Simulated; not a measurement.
# C7H4NO (cn): levels of theory

The task, for C7H4NO (cn): compare levels of theory; the runs are relaxing the atoms, single point and phonons.

Method: DFT PBE0, Gaussian basis def2-TZVPD, and further levels as typed in the inputs.

**1. The structure to begin with**

Bond lengths: O1–C2 1.363 Å, C2–C3 1.391 Å, C3–C4 1.396 Å, C4–C5 1.399 Å, C5–C6 1.434 Å, C6–N7 1.161 Å, C5–C8 1.401 Å, C2–C9 1.392 Å, C8–C9 1.398 Å, C3–H10 1.087 Å, C4–H11 1.088 Å, C8–H12 1.089 Å, C9–H13 1.086 Å. Angles (14 of 19 angles, heavy atoms first): O1–C2–C3 117.6°, O1–C2–C9 121.4°, C3–C2–C9 120.9°, C2–C3–C4 119.7°, C3–C4–C5 120.0°, C4–C5–C6 120.1°, C4–C5–C8 119.8°, C6–C5–C8 120.1°, C5–C6–N7 179.8°, C5–C8–C9 120.2°, C2–C9–C8 119.4°, C2–C3–H10 120.0°, C4–C3–H10 120.3°, C3–C4–H11 119.4°.

Coordinates:

```xyz
13

O     2.8122   -0.0843   -0.1775
C     1.4526   -0.0471   -0.0940
C     0.7397   -1.0644   -0.7196
C    -0.6553   -1.0692   -0.6616
C    -1.3302   -0.0529    0.0241
C    -2.7626   -0.0544    0.0858
N    -3.9221   -0.0520    0.1381
C    -0.6012    0.9663    0.6502
C     0.7953    0.9701    0.5915
H     1.2691   -1.8511   -1.2507
H    -1.2071   -1.8680   -1.1532
H    -1.1159    1.7617    1.1863
H     1.3467    1.7667    1.0817
```

**2. Relaxing the atoms: C7H4NO (cn), charge -1**

Contents of input.yaml:

```yaml
crystal:
  periodic: [false, false, false]
  atoms:
    - { symbol: O, position_ang: [2.81216, -0.08433, -0.17753] }
    - { symbol: C, position_ang: [1.45263, -0.04714, -0.09402] }
    - { symbol: C, position_ang: [0.73966, -1.06438, -0.71956] }
    - { symbol: C, position_ang: [-0.65535, -1.06919, -0.6616] }
    - { symbol: C, position_ang: [-1.33017, -0.0529, 0.02406] }
    - { symbol: C, position_ang: [-2.76261, -0.05439, 0.0858] }
    - { symbol: "N", position_ang: [-3.92207, -0.05205, 0.13806] }
    - { symbol: C, position_ang: [-0.60119, 0.96632, 0.65019] }
    - { symbol: C, position_ang: [0.79525, 0.97009, 0.5915] }
    - { symbol: H, position_ang: [1.26914, -1.85112, -1.25066] }
    - { symbol: H, position_ang: [-1.20713, -1.86801, -1.15319] }
    - { symbol: H, position_ang: [-1.11594, 1.76174, 1.18625] }
    - { symbol: H, position_ang: [1.34666, 1.76673, 1.08169] }
total_charge: -1
basis:
  gaussian: { orbitals: def2-TZVPD }
hamiltonian:
  xc: pbe0
relax:
  f_tol: 0.004
  max_steps: 80
output:
  orbitals: {}
```

Started as:

```sh
dft run input.yaml --threads 4 --pin off --max-ram 10240MiB --backend cpu --events-out ev --progress --plain --runs-dir out
```

What it wrote (excerpt; [...] marks lines left out):

```text
Warning: RAYON_NUM_THREADS=4 ignored (pool sized by the plan → 4); use --threads N
[...]
Functional definition: PBE0
[...]
1785 factors; their error is unknown
[...]
mean field -10853.22678701 eV, -398.8487278414 hartree, gradient 2.5e-5 eV, S^2 0.000000; 0 other end points of the search recorded, 0 dependent functions left out
[...]
reference -10853.22683162 eV, -398.8487294805 hartree; 31, 31 occupied and 341, 341 virtual orbitals, 1785 factors
relax step   1: F+E_penalty+E_count = -10853.22678701 eV  Δ(F+E_penalty+E_count) = +0.000e0 eV  max|allowed force component| = 6.638e0 eV/Å  Δτ_max = 0.0000 Å  (37 SCF iters, accepted)
[...]
relax step   6: F+E_penalty+E_count = -10853.66656593 eV  Δ(F+E_penalty+E_count) = -5.036e-6 eV  max|allowed force component| = 1.039e-2 eV/Å  Δτ_max = 0.0009 Å  (42 SCF iters, accepted)
[...]
relax step   7: F+E_penalty+E_count = -10853.66657123 eV  Δ(F+E_penalty+E_count) = -5.301e-6 eV  max|allowed force component| = 7.966e-4 eV/Å  Δτ_max = 0.0005 Å  (42 SCF iters, accepted)
1785 factors; their error is unknown
mean field -10853.66657123 eV, -398.8648896134 hartree, gradient 1.3e-5 eV, S^2 0.000000; 1 other end points of the search recorded, 0 dependent functions left out
[...]
reference -10853.66661630 eV, -398.8648912695 hartree; 31, 31 occupied and 341, 341 virtual orbitals, 1785 factors
Total energy: -10853.66661630 eV, -398.8648912695 hartree
Atom 0 at     2.784189    -0.050905    -0.154728 Å, force    -0.000121    -0.000012     0.000050 eV/Å
Atom 1 at     1.534731    -0.051450    -0.100373 Å, force     0.000194     0.000011    -0.000073 eV/Å
Atom 2 at     0.721405    -1.070525    -0.722714 Å, force    -0.000069    -0.000243    -0.000197 eV/Å
Atom 3 at    -0.646060    -1.065761    -0.659789 Å, force    -0.000665     0.000154     0.000181 eV/Å
Atom 4 at    -1.348115    -0.052709     0.025004 Å, force     0.000645     0.000065     0.000008 eV/Å
Atom 5 at    -2.756347    -0.053272     0.086281 Å, force    -0.000795     0.000055    -0.000222 eV/Å
Atom 6 at    -3.915993    -0.053676     0.136723 Å, force     0.000797    -0.000123     0.000037 eV/Å
Atom 7 at    -0.590133     0.960990     0.646270 Å, force    -0.000550    -0.000033     0.000022 eV/Å
Atom 8 at     0.777626     0.966949     0.590257 Å, force    -0.000018     0.000281     0.000141 eV/Å
Atom 9 at     1.244556    -1.859368    -1.254936 Å, force     0.000027     0.000075     0.000064 eV/Å
Atom 10 at    -1.214297    -1.855132    -1.144586 Å, force     0.000283     0.000292     0.000240 eV/Å
Atom 11 at    -1.114826     1.749924     1.178537 Å, force     0.000240    -0.000354    -0.000148 eV/Å
Atom 12 at     1.344305     1.756303     1.075045 Å, force     0.000031    -0.000168    -0.000103 eV/Å
Dipole moment:    -0.182600    -0.000107     0.007921 e Å
```

Run time: 2 min. Hardware: 4 threads of AMD EPYC 7R43 (Zen 3), shared host; peak memory 1.7 GiB.

Step by step:

```csv
step,energy from step 1 (eV),largest force component (eV/Å)
1,0.0000,6.6384
2,-0.3099,3.9279
3,-0.4273,1.2918
4,-0.4392,0.1513
5,-0.4398,0.0101
6,-0.4398,0.0104
7,-0.4398,0.0008
```

Step 1 is the start.

Before: Bond lengths: O1–C2 1.363 Å, C2–C3 1.391 Å, C3–C4 1.396 Å, C4–C5 1.399 Å, C5–C6 1.434 Å, C6–N7 1.161 Å, C5–C8 1.401 Å, C2–C9 1.392 Å, C8–C9 1.398 Å, C3–H10 1.087 Å, C4–H11 1.088 Å, C8–H12 1.089 Å, C9–H13 1.086 Å. Angles (14 of 19 angles, heavy atoms first): O1–C2–C3 117.6°, O1–C2–C9 121.4°, C3–C2–C9 120.9°, C2–C3–C4 119.7°, C3–C4–C5 120.0°, C4–C5–C6 120.1°, C4–C5–C8 119.8°, C6–C5–C8 120.1°, C5–C6–N7 179.8°, C5–C8–C9 120.2°, C2–C9–C8 119.4°, C2–C3–H10 120.0°, C4–C3–H10 120.3°, C3–C4–H11 119.4°.

After: Bond lengths: O1–C2 1.251 Å, C2–C3 1.445 Å, C3–C4 1.369 Å, C4–C5 1.410 Å, C5–C6 1.410 Å, C6–N7 1.161 Å, C5–C8 1.410 Å, C2–C9 1.445 Å, C8–C9 1.369 Å, C3–H10 1.086 Å, C4–H11 1.087 Å, C8–H12 1.087 Å, C9–H13 1.086 Å. Angles (14 of 19 angles, heavy atoms first): O1–C2–C3 123.0°, O1–C2–C9 123.0°, C3–C2–C9 114.1°, C2–C3–C4 122.7°, C3–C4–C5 121.5°, C4–C5–C6 121.2°, C4–C5–C8 117.6°, C6–C5–C8 121.2°, C5–C6–N7 180.0°, C5–C8–C9 121.5°, C2–C9–C8 122.7°, C2–C3–H10 116.9°, C4–C3–H10 120.4°, C3–C4–H11 120.0°.

**3. Single point: LDA, Gaussian basis def2-TZVPD**

It takes the final geometry of step 2.

Contents of input.yaml:

```yaml
crystal:
  periodic: [false, false, false]
  atoms:
    - { symbol: O, position_ang: [2.78418934, -0.05090454, -0.15472767] }
    - { symbol: C, position_ang: [1.53473084, -0.0514497, -0.10037277] }
    - { symbol: C, position_ang: [0.72140503, -1.07052456, -0.72271444] }
    - { symbol: C, position_ang: [-0.6460598, -1.06576097, -0.65978923] }
    - { symbol: C, position_ang: [-1.34811537, -0.05270892, 0.02500449] }
    - { symbol: C, position_ang: [-2.75634691, -0.05327206, 0.08628091] }
    - { symbol: "N", position_ang: [-3.91599308, -0.05367616, 0.13672265] }
    - { symbol: C, position_ang: [-0.59013347, 0.96099049, 0.64626971] }
    - { symbol: C, position_ang: [0.77762571, 0.96694921, 0.5902567] }
    - { symbol: H, position_ang: [1.24455566, -1.85936785, -1.25493623] }
    - { symbol: H, position_ang: [-1.2142972, -1.85513208, -1.14458645] }
    - { symbol: H, position_ang: [-1.11482614, 1.74992421, 1.17853732] }
    - { symbol: H, position_ang: [1.34430539, 1.75630294, 1.07504501] }
total_charge: -1
basis:
  gaussian: { orbitals: def2-TZVPD }
hamiltonian:
  xc: lda
```

Started as:

```sh
dft run input.yaml --threads 4 --pin off --max-ram 10240MiB --backend cpu --events-out ev --progress --plain --runs-dir out
```

What it wrote:

```text
Warning: RAYON_NUM_THREADS=4 ignored (pool sized by the plan → 4); use --threads N
Engine: dft, x86_64-unknown-linux-gnu
Functional definition: SPW92
  exchange = slater_x
  correlation = pw_c
1785 factors; their error is unknown
mean field evaluation 1: about -10760.4090 eV, gradient 7.6e1 eV
mean field evaluation 2: about -10691.5930 eV, gradient 1.6e2 eV
mean field evaluation 4: about -10771.9842 eV, gradient 2.3e1 eV
mean field evaluation 8: about -10773.2589 eV, gradient 1.6e0 eV
mean field evaluation 16: about -10773.2085 eV, gradient 2.1e-2 eV
mean field -10773.20854598 eV, -395.9081117216 hartree, gradient 2.6e-5 eV, S^2 0.000000; 0 other end points of the search recorded, 0 dependent functions left out
reference -10773.20860445 eV, -395.9081138704 hartree; 31, 31 occupied and 341, 341 virtual orbitals, 1785 factors
Total energy: -10773.20860445 eV, -395.9081138704 hartree
```

Wall time 4 s (4 threads of AMD EPYC 7R43 (Zen 3), shared host); peak memory 0.68 GiB.

**4. Single point: PBE, Gaussian basis def2-TZVPD**

It takes the final geometry of step 2.

Edit input.yaml of step 3 so:

```diff
@@ -20,2 +20,2 @@
 hamiltonian:
-  xc: lda
+  xc: pbe
```

Started as:

```sh
dft run input.yaml --threads 4 --pin off --max-ram 10240MiB --backend cpu --events-out ev --progress --plain --runs-dir out
```

What it wrote:

```text
Warning: RAYON_NUM_THREADS=4 ignored (pool sized by the plan → 4); use --threads N
[... 1 set-up line as earlier in the session ...]
Functional definition: PBE
  parameter kappa = 0.804
  parameter beta = 0.06672455060314922
  exchange = pbe_x(kappa = kappa, mu = beta*pi^2/3)
  correlation = pbe_c(beta = beta)
1785 factors; their error is unknown
mean field evaluation 1: about -10841.3244 eV, gradient 7.4e1 eV
mean field evaluation 2: about -10771.0177 eV, gradient 1.6e2 eV
mean field evaluation 4: about -10852.1655 eV, gradient 2.3e1 eV
mean field evaluation 8: about -10853.4878 eV, gradient 1.3e0 eV
mean field evaluation 16: about -10853.4351 eV, gradient 1.8e-2 eV
mean field -10853.43505541 eV, -398.8563815639 hartree, gradient 8.3e-5 eV, S^2 0.000000; 0 other end points of the search recorded, 0 dependent functions left out
reference -10853.43511641 eV, -398.8563838056 hartree; 31, 31 occupied and 341, 341 virtual orbitals, 1785 factors
Total energy: -10853.43511641 eV, -398.8563838056 hartree
```

Wall time 6.7 s (4 threads of AMD EPYC 7R43 (Zen 3), shared host); peak memory 0.67 GiB.

**5. Single point: r2SCAN, Gaussian basis def2-TZVPD**

It takes the final geometry of step 2.

Edit input.yaml of step 4 so:

```diff
@@ -20,2 +20,4 @@
 hamiltonian:
-  xc: pbe
+  xc: r2scan
+output:
+  orbitals: {}
```

Started as:

```sh
dft run input.yaml --threads 4 --pin off --max-ram 10240MiB --backend cpu --events-out ev --progress --plain --runs-dir out
```

What it wrote:

```text
Warning: RAYON_NUM_THREADS=4 ignored (pool sized by the plan → 4); use --threads N
[... 1 set-up line as earlier in the session ...]
Functional definition: r2SCAN
  parameter k0 = 0.174
  parameter k1 = 0.065
  parameter a1 = 4.9479
  exchange = r2scan_x(k0 = k0, k1 = k1, a1 = a1)
  correlation = r2scan_c
1785 factors; their error is unknown
mean field evaluation 1: about -10850.6408 eV, gradient 6.8e1 eV
mean field evaluation 2: about -10834.9351 eV, gradient 1.1e2 eV
mean field evaluation 4: about -10860.2203 eV, gradient 9.9e0 eV
mean field evaluation 8: about -10860.4721 eV, gradient 2.8e-1 eV
mean field evaluation 16: about -10860.4286 eV, gradient 1.2e-2 eV
mean field -10860.42858509 eV, -399.1133890393 hartree, gradient 8.5e-6 eV, S^2 0.000000; 0 other end points of the search recorded, 0 dependent functions left out
reference -10860.42860473 eV, -399.1133897610 hartree; 31, 31 occupied and 341, 341 virtual orbitals, 1785 factors
Total energy: -10860.42860473 eV, -399.1133897610 hartree
```

Run time: 12 s. Hardware: 4 threads of AMD EPYC 7R43 (Zen 3), shared host; peak memory 0.72 GiB.

**6. Single point: custom functional, Gaussian basis def2-TZVPD**

It takes the final geometry of step 2.

Edit input.yaml of step 5 so:

```diff
@@ -20,4 +20,2 @@
 hamiltonian:
-  xc: r2scan
-output:
-  orbitals: {}
+  xc: { name: B3LYP }
```

Started as:

```sh
dft run input.yaml --threads 4 --pin off --max-ram 10240MiB --backend cpu --events-out ev --progress --plain --runs-dir out
```

What it wrote:

```text
Warning: RAYON_NUM_THREADS=4 ignored (pool sized by the plan → 4); use --threads N
[... 1 set-up line as earlier in the session ...]
Functional definition: B3LYP
  parameter a0 = 0.2
  parameter ax = 0.72
  parameter ac = 0.81
  exchange = (1 - a0 - ax)*slater_x + ax*b88_x + a0*exact_x
  correlation = (1 - ac)*vwn_rpa_c + ac*lyp_c
1785 factors; their error is unknown
mean field evaluation 1: about -10857.2858 eV, gradient 6.7e1 eV
mean field evaluation 2: about -10843.8257 eV, gradient 1.0e2 eV
mean field evaluation 4: about -10866.4043 eV, gradient 7.4e0 eV
mean field evaluation 8: about -10866.5346 eV, gradient 3.9e-1 eV
mean field evaluation 16: about -10866.5291 eV, gradient 2.4e-4 eV
mean field -10866.52906383 eV, -399.3375774980 hartree, gradient 2.0e-5 eV, S^2 0.000000; 0 other end points of the search recorded, 0 dependent functions left out
reference -10866.52939488 eV, -399.3375896635 hartree; 31, 31 occupied and 341, 341 virtual orbitals, 1785 factors
Total energy: -10866.52939488 eV, -399.3375896635 hartree
```

Wall time 9.2 s (4 threads of AMD EPYC 7R43 (Zen 3), shared host); peak memory 1.1 GiB.

**7. Single point**

It takes the final geometry of step 2.

Edit input.yaml of step 6 so:

```diff
@@ -20,2 +20,2 @@
 hamiltonian:
-  xc: { name: B3LYP }
+  xc: { name: wB97X-V }
```

Started as:

```sh
dft run input.yaml --threads 4 --pin off --max-ram 10240MiB --backend cpu --events-out ev --progress --plain --runs-dir out
```

What it wrote (excerpt; [...] marks lines left out):

```text
Warning: RAYON_NUM_THREADS=4 ignored (pool sized by the plan → 4); use --threads N
[...]
Functional definition: wB97X-V
[...]
      + integral(e_c_pw_opposite_spin*poly(b97_u_opposite, cos0, cos1)) + vv10(b, c)
1785 factors; their error is unknown
550 factors; integrals over basis functions are off by at most 1.5e-5 eV
[...]
mean field -10862.93988690 eV, -399.2056776786 hartree, gradient 5.2e-5 eV, S^2 0.000000; 0 other end points of the search recorded, 0 dependent functions left out
reference -10862.93988399 eV, -399.2056775714 hartree; 31, 31 occupied and 341, 341 virtual orbitals, 1785 factors
Total energy: -10862.93988399 eV, -399.2056775714 hartree
```

Run time: 22 s. Hardware: 4 threads of AMD EPYC 7R43 (Zen 3), shared host; peak memory 1.5 GiB.

**8. Single point**

It takes the final geometry of step 2.

Edit input.yaml of step 7 so:

```diff
@@ -20,2 +20,4 @@
 hamiltonian:
-  xc: { name: wB97X-V }
+  xc: { name: wB97M-V }
+output:
+  orbitals: {}
```

Started as:

```sh
dft run input.yaml --threads 4 --pin off --max-ram 10240MiB --backend cpu --events-out ev --progress --plain --runs-dir out
```

What it wrote (excerpt; [...] marks lines left out):

```text
Warning: RAYON_NUM_THREADS=4 ignored (pool sized by the plan → 4); use --threads N
[...]
Functional definition: wB97M-V
[...]
  gx(w, u) = 1 - cx + cx01*u + cx10*w
  gss(w, u) = css00 + css04*u^4 + css10*w + css20*w^2 + css43*w^4*u^3
  gos(w, u) = cos00 + cos10*w + (cos20 + cos21*u)*w^2 + (cos60 + cos61*u)*w^6
[...]
      + integral(e_c_pw_mod_opposite_spin*gos(b97_w_opposite, b97_u_opposite)) + vv10(b, c)
1785 factors; their error is unknown
550 factors; integrals over basis functions are off by at most 1.5e-5 eV
[...]
mean field -10862.79407563 eV, -399.2003192131 hartree, gradient 6.4e-5 eV, S^2 0.000000; 0 other end points of the search recorded, 0 dependent functions left out
reference -10862.79414906 eV, -399.2003219118 hartree; 31, 31 occupied and 341, 341 virtual orbitals, 1785 factors
Total energy: -10862.79414906 eV, -399.2003219118 hartree
```

Run time: 26 s. Hardware: 4 threads of AMD EPYC 7R43 (Zen 3), shared host; peak memory 1.8 GiB.

**9. Single point: Hartree-Fock, Gaussian basis def2-TZVPD**

It takes the final geometry of step 2.

Edit input.yaml of step 8 so:

```diff
@@ -20,4 +20,2 @@
 hamiltonian:
-  xc: { name: wB97M-V }
-output:
-  orbitals: {}
+  xc: hf
```

Started as:

```sh
dft run input.yaml --threads 4 --pin off --max-ram 10240MiB --backend cpu --events-out ev --progress --plain --runs-dir out
```

What it wrote:

```text
Warning: RAYON_NUM_THREADS=4 ignored (pool sized by the plan → 4); use --threads N
[... 1 set-up line as earlier in the session ...]
Functional definition: HF
  exchange = exact_x
  correlation = 0
2370 factors; their error is unknown
mean field evaluation 1: about -10793.9546 eV, gradient 4.8e1 eV
mean field evaluation 2: about -10797.3406 eV, gradient 3.6e1 eV
mean field evaluation 4: about -10799.8620 eV, gradient 2.5e0 eV
mean field evaluation 8: about -10799.8837 eV, gradient 2.1e-1 eV
mean field evaluation 16: about -10794.1757 eV, gradient 4.8e1 eV
mean field -10800.08908083 eV, -396.8959531571 hartree, gradient 3.5e-5 eV, S^2 0.000000; 0 other end points of the search recorded, 0 dependent functions left out
reference -10800.08908083 eV, -396.8959531571 hartree; 31, 31 occupied and 341, 341 virtual orbitals, 2370 factors
Total energy: -10800.08908083 eV, -396.8959531571 hartree
```

Wall time 6.5 s (4 threads of AMD EPYC 7R43 (Zen 3), shared host); peak memory 1.1 GiB.

**10. Single point: PBE0, Gaussian basis def2-SVP**

It takes the final geometry of step 2.

Edit input.yaml of step 9 so:

```diff
@@ -18,4 +18,4 @@
 basis:
-  gaussian: { orbitals: def2-TZVPD }
+  gaussian: { orbitals: def2-SVP }
 hamiltonian:
-  xc: hf
+  xc: pbe0
```

Started as:

```sh
dft run input.yaml --threads 4 --pin off --max-ram 10240MiB --backend cpu --events-out ev --progress --plain --runs-dir out
```

What it wrote:

```text
Warning: RAYON_NUM_THREADS=4 ignored (pool sized by the plan → 4); use --threads N
[... 2 set-up lines as earlier in the session ...]
  parameter a = 0.25
[... 2 set-up lines as earlier in the session ...]
  exchange = (1 - a)*pbe_x(kappa = kappa, mu = beta*pi^2/3) + a*exact_x
[... 1 set-up line as earlier in the session ...]
1653 factors; their error is unknown
mean field evaluation 1: about -10835.9234 eV, gradient 5.0e1 eV
mean field evaluation 2: about -10827.2969 eV, gradient 8.4e1 eV
mean field evaluation 4: about -10841.4627 eV, gradient 4.3e0 eV
mean field evaluation 8: about -10841.5038 eV, gradient 1.7e-1 eV
mean field evaluation 16: about -10841.4879 eV, gradient 4.2e-4 eV
mean field -10841.48785749 eV, -398.4173301385 hartree, gradient 5.2e-5 eV, S^2 0.000000; 0 other end points of the search recorded, 0 dependent functions left out
reference -10841.48788033 eV, -398.4173309777 hartree; 31, 31 occupied and 115, 115 virtual orbitals, 1653 factors
Total energy: -10841.48788033 eV, -398.4173309777 hartree
```

Run time: 2.2 s. Hardware: 4 threads of AMD EPYC 7R43 (Zen 3), shared host; peak memory 0.33 GiB.

**11. Single point: PBE0, Gaussian basis def2-SVPD**

It takes the final geometry of step 2.

Edit input.yaml of step 10 so:

```diff
@@ -18,4 +18,6 @@
 basis:
-  gaussian: { orbitals: def2-SVP }
+  gaussian: { orbitals: def2-SVPD }
 hamiltonian:
   xc: pbe0
+output:
+  orbitals: {}
```

Started as:

```sh
dft run input.yaml --threads 4 --pin off --max-ram 10240MiB --backend cpu --events-out ev --progress --plain --runs-dir out
```

What it wrote (excerpt; [...] marks lines left out):

```text
Warning: RAYON_NUM_THREADS=4 ignored (pool sized by the plan → 4); use --threads N
[... 7 set-up lines as earlier in the session ...]
1799 factors; their error is unknown
mean field evaluation 1: about -10836.1972 eV, gradient 5.3e1 eV
mean field evaluation 2: about -10822.7162 eV, gradient 9.8e1 eV
mean field evaluation 4: about -10842.2630 eV, gradient 5.2e0 eV
mean field evaluation 8: about -10842.3281 eV, gradient 2.4e-1 eV
mean field evaluation 16: about -10842.2761 eV, gradient 4.0e-4 eV
mean field -10842.27610391 eV, -398.4462976602 hartree, gradient 3.3e-5 eV, S^2 0.000000; 0 other end points of the search recorded, 0 dependent functions left out
reference -10842.27614368 eV, -398.4462991216 hartree; 31, 31 occupied and 184, 184 virtual orbitals, 1799 factors
Total energy: -10842.27614368 eV, -398.4462991216 hartree
```

It took 4.7 s on 4 threads of AMD EPYC 7R43 (Zen 3), shared host; peak memory 0.64 GiB.

**12. Single point: PBE0, Gaussian basis def2-TZVP**

It takes the final geometry of step 2.

Edit input.yaml of step 11 so:

```diff
@@ -18,6 +18,4 @@
 basis:
-  gaussian: { orbitals: def2-SVPD }
+  gaussian: { orbitals: def2-TZVP }
 hamiltonian:
   xc: pbe0
-output:
-  orbitals: {}
```

Started as:

```sh
dft run input.yaml --threads 4 --pin off --max-ram 10240MiB --backend cpu --events-out ev --progress --plain --runs-dir out
```

What it wrote (excerpt; [...] marks lines left out):

```text
Warning: RAYON_NUM_THREADS=4 ignored (pool sized by the plan → 4); use --threads N
[... 7 set-up lines as earlier in the session ...]
1742 factors; their error is unknown
mean field evaluation 1: about -10846.3156 eV, gradient 5.9e1 eV
mean field evaluation 2: about -10839.9915 eV, gradient 8.3e1 eV
mean field evaluation 4: about -10853.4862 eV, gradient 5.6e0 eV
mean field evaluation 8: about -10853.5560 eV, gradient 2.9e-1 eV
mean field evaluation 16: about -10853.5702 eV, gradient 8.1e-4 eV
mean field -10853.57019425 eV, -398.8613478246 hartree, gradient 1.6e-5 eV, S^2 0.000000; 0 other end points of the search recorded, 0 dependent functions left out
reference -10853.57022660 eV, -398.8613490133 hartree; 31, 31 occupied and 272, 272 virtual orbitals, 1742 factors
Total energy: -10853.57022660 eV, -398.8613490133 hartree
```

It took 6.2 s on 4 threads of AMD EPYC 7R43 (Zen 3), shared host; peak memory 0.74 GiB.

(Continued in part 2 of 2.)
